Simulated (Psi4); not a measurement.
# MP3/def2-TZVP (core potential) run of ICl (iodine monochloride)

What is the vertical ionisation energy of ICl (iodine monochloride) at MP3/def2-TZVP (core potential)? 

Program for the calculation: Psi4 1.11.

4 further runs of the same task are left out: 4 that didn't finish.

**1. The structure to begin with**

ICl: 2 atoms, total charge 0, spin state singlet. As SMILES, `ClI`. Geometry: relaxed at PBE0-D4/def2-TZVP.

Bond lengths: Cl1–I2 2.312 Å.

**2. The energy at MP3/def2-TZVP (core potential)**

File cli.xyz:

```xyz
2
ClI
Cl     0.000000     0.000000    -0.002580
I      0.000000     0.000000     2.309100
```

File job.py:

```python
import psi4

psi4.set_memory(2200000000)
psi4.set_num_threads(1)
psi4.set_output_file('output.dat', False)

with open('cli.xyz') as f:
    atoms = ''.join(f.readlines()[2:])
m = psi4.geometry('0 1\n' + atoms + 'symmetry c1')

psi4.set_options({
    'basis': 'def2-TZVP',
    'puream': True,
    'e_convergence': 1e-09,
    'd_convergence': 1e-08,
    'scf_type': 'pk',
    'num_frozen_docc': 9,
    'mp_type': 'conv',
})

e, wfn = psi4.energy('mp3', return_wfn=True)
print(f'total energy {e:.8f} hartree = {e * 27.211386:.5f} eV')
```

Launch:

```
$ python job.py
```

output.dat:

```text
[...]
    !!!  WARNING: ECP capability is in beta. Please check occupations closely.  !!!
[...]
  Running in c1 symmetry.
[...]
  Nuclear repulsion =   97.288688112000813
[...]
  Multiplicity = 1
[...]
  Nalpha       = 21
  Nbeta        = 21
[...]
    Number of basis functions: 87
[...]
   @RHF iter   1:  -756.09958040461242   -2.91437e+00   5.35893e-03 ADIIS/DIIS
[...]
   @RHF iter  11:  -756.16562294581718   -1.10276e-11   4.80308e-09 DIIS
[...]
    Orbital Energies [Eh]
    ---------------------
    Doubly Occupied:
       1A   -104.861428     2A    -10.587958     3A     -8.054657
       4A     -8.052790     5A     -8.052790     6A     -7.785066
       7A     -5.643181     8A     -5.627749     9A     -5.627749
      10A     -2.339604    11A     -2.332691    12A     -2.332691
      13A     -2.315670    14A     -2.315670    15A     -1.119251
      16A     -0.888836    17A     -0.531806    18A     -0.511018
      19A     -0.511018    20A     -0.386105    21A     -0.386105
[...]
  @RHF Final Energy:  -756.16562294581718
   => Energetics <=
    Nuclear Repulsion Energy =             97.2886881120008127
    One-Electron Energy =               -1346.3809549703105404
    Two-Electron Energy =                 492.9266439124926933
    Total Energy =                       -756.1656229458171765
[...]
 Multipole Moments:
 ------------------------------------------------------------------------------------
     Multipole            Electronic (a.u.)      Nuclear  (a.u.)        Total (a.u.)
 ------------------------------------------------------------------------------------
 L = 1.  Multiply by 2.5417464519 to convert [e a0] to [Debye]
 Dipole X            :          0.0000001            0.0000000            0.0000001
 Dipole Y            :         -0.0000000            0.0000000           -0.0000000
 Dipole Z            :         35.1484382          -34.6282319            0.5202063
 Magnitude           :                                                    0.5202063
[...]
	SCS-MP2 Total Energy (a.u.)        :  -756.78263653036834
	SOS-MP2 Total Energy (a.u.)        :  -756.75183341069851
[...]
	SOS-PI-MP2 Total Energy (a.u.)     :  -756.79692652338167
[...]
	MP2 Total Energy (a.u.)            :  -756.84424276970822
[...]
	SCS-MP3 Total Energy (a.u.)        :  -756.77832804871264
[...]
	MP3 Total Energy (a.u.)            :  -756.82700884308531
[...]
```

The script printed:

```text
total energy -756.82700884 hartree = -20594.31187 eV
```

It took 4.2 s on 1 thread of AMD EPYC 9R45 (Zen 5), shared host; peak memory 0.53 GiB.

**3. The doublet cation, same level**

File run_ase.py:

```python
import numpy as np
from ase.calculators.psi4 import Psi4
from ase import Atoms

a = Atoms(['Cl', 'I'], positions=[
    [0.000000, 0.000000, -0.002580],
    [0.000000, 0.000000, 2.309100],
])
calc = Psi4(atoms=a, method='mp3', basis='def2-TZVP', memory='2200MB', num_threads=1, charge=1, multiplicity=2, label='psi4-calc', reference='uhf')
calc.psi4.set_options({'puream': True, 'e_convergence': 1e-09, 'd_convergence': 1e-08, 'scf_type': 'pk', 'num_frozen_docc': 9, 'maxiter': 100, 'mp_type': 'conv'})
a.calc = calc

print(f'energy: {a.get_potential_energy():.6f} eV')
```

Launch:

```
$ python run_ase.py
```

psi4-calc.dat:

```text
[...]
    !!!  WARNING: ECP capability is in beta. Please check occupations closely.  !!!
[...]
  Running in c1 symmetry.
[...]
  Nuclear repulsion =   97.288688112000784
[...]
  Multiplicity = 2
[...]
  Nalpha       = 21
  Nbeta        = 20
[...]
    Number of basis functions: 87
[...]
   @UHF iter   1:  -755.76524218100724   -2.57955e+00   4.21742e-03 DIIS/ADIIS
[...]
   @UHF iter  17:  -755.81267354075294   -3.86535e-12   6.13022e-09 DIIS
[...]
   @S^2 Observed:                7.664606020E-01
[...]
    Orbital Energies [Eh]
    ---------------------
    Alpha Occupied:
       1A   -105.121175     2A    -10.844913     3A     -8.311947
       4A     -8.309193     5A     -8.308621     6A     -8.103665
       7A     -5.961506     8A     -5.953085     9A     -5.938172
      10A     -2.656535    11A     -2.655518    12A     -2.639442
      13A     -2.636968    14A     -2.632651    15A     -1.374766
      16A     -1.198263    17A     -0.789969    18A     -0.784743
      19A     -0.759084    20A     -0.695038    21A     -0.657613
    Alpha Virtual:
      22A     -0.247008    23A      0.034752    24A      0.034827
      25A      0.053263    26A      0.058565    27A      0.061912
[...]
  @UHF Final Energy:  -755.81267354075294
   => Energetics <=
    Nuclear Repulsion Energy =             97.2886881120007843
    One-Electron Energy =               -1334.4977394545826428
    Two-Electron Energy =                 481.3963778018289759
    Total Energy =                       -755.8126735407529395
  UHF NO Occupations:
  HONO-2 :   19  A 1.9970653
  HONO-1 :   20  A 1.9966323
[...]
 Multipole Moments:
 ------------------------------------------------------------------------------------
     Multipole            Electronic (a.u.)      Nuclear  (a.u.)        Total (a.u.)
 ------------------------------------------------------------------------------------
 L = 1.  Multiply by 2.5417464519 to convert [e a0] to [Debye]
 Dipole X            :         -0.0000000            0.0000000           -0.0000000
 Dipole Y            :         -0.0000000            0.0000000           -0.0000000
 Dipole Z            :         35.0107726          -34.6282319            0.3825407
 Magnitude           :                                                    0.3825407
[...]
	SCS-MP2 Total Energy (a.u.)        :  -756.40438584929643
	SOS-MP2 Total Energy (a.u.)        :  -756.37457253187938
[...]
	SOS-PI-MP2 Total Energy (a.u.)     :  -756.41779553119682
[...]
	MP2 Total Energy (a.u.)            :  -756.46401248413042
[...]
	SCS-MP3 Total Energy (a.u.)        :  -756.40096837575311
[...]
	MP3 Total Energy (a.u.)            :  -756.45034258995713
[...]
```

On the terminal:

```text
energy: -20584.062280 eV
```

It took 8.1 s on 1 thread of AMD EPYC 9R45 (Zen 5), shared host; peak memory 0.56 GiB.

**4. Summary of results**

Level: MP3/def2-TZVP (core potential), 9 core orbitals frozen.

| quantity | value |
| --- | --- |
| singlet ICl: total energy | -756.82701 Eh |
| singlet ICl: HOMO energy (Hartree–Fock orbitals) | -10.51 eV |
| singlet ICl: LUMO energy (Hartree–Fock orbitals) | 0.11 eV |
| singlet ICl: HOMO–LUMO gap (Hartree–Fock orbitals) | 10.62 eV |
| singlet ICl: correlation energy (9 core orbitals frozen) | -661.4 mEh |
| doublet cation: total energy | -756.45034 Eh |
| doublet cation: HOMO energy (Hartree–Fock orbitals) (highest over α and β) | -17.53 eV |
| doublet cation: LUMO energy (Hartree–Fock orbitals) (lowest over α and β) | -8.69 eV |
| doublet cation: correlation energy (9 core orbitals frozen) | -637.7 mEh |
| doublet cation: ⟨S²⟩ of the reference determinant | 0.766 |
| vertical ionisation energy (to the doublet cation) | 10.250 eV |

In words: Removing an electron at fixed nuclei costs 10.25 eV (236 kcal/mol).
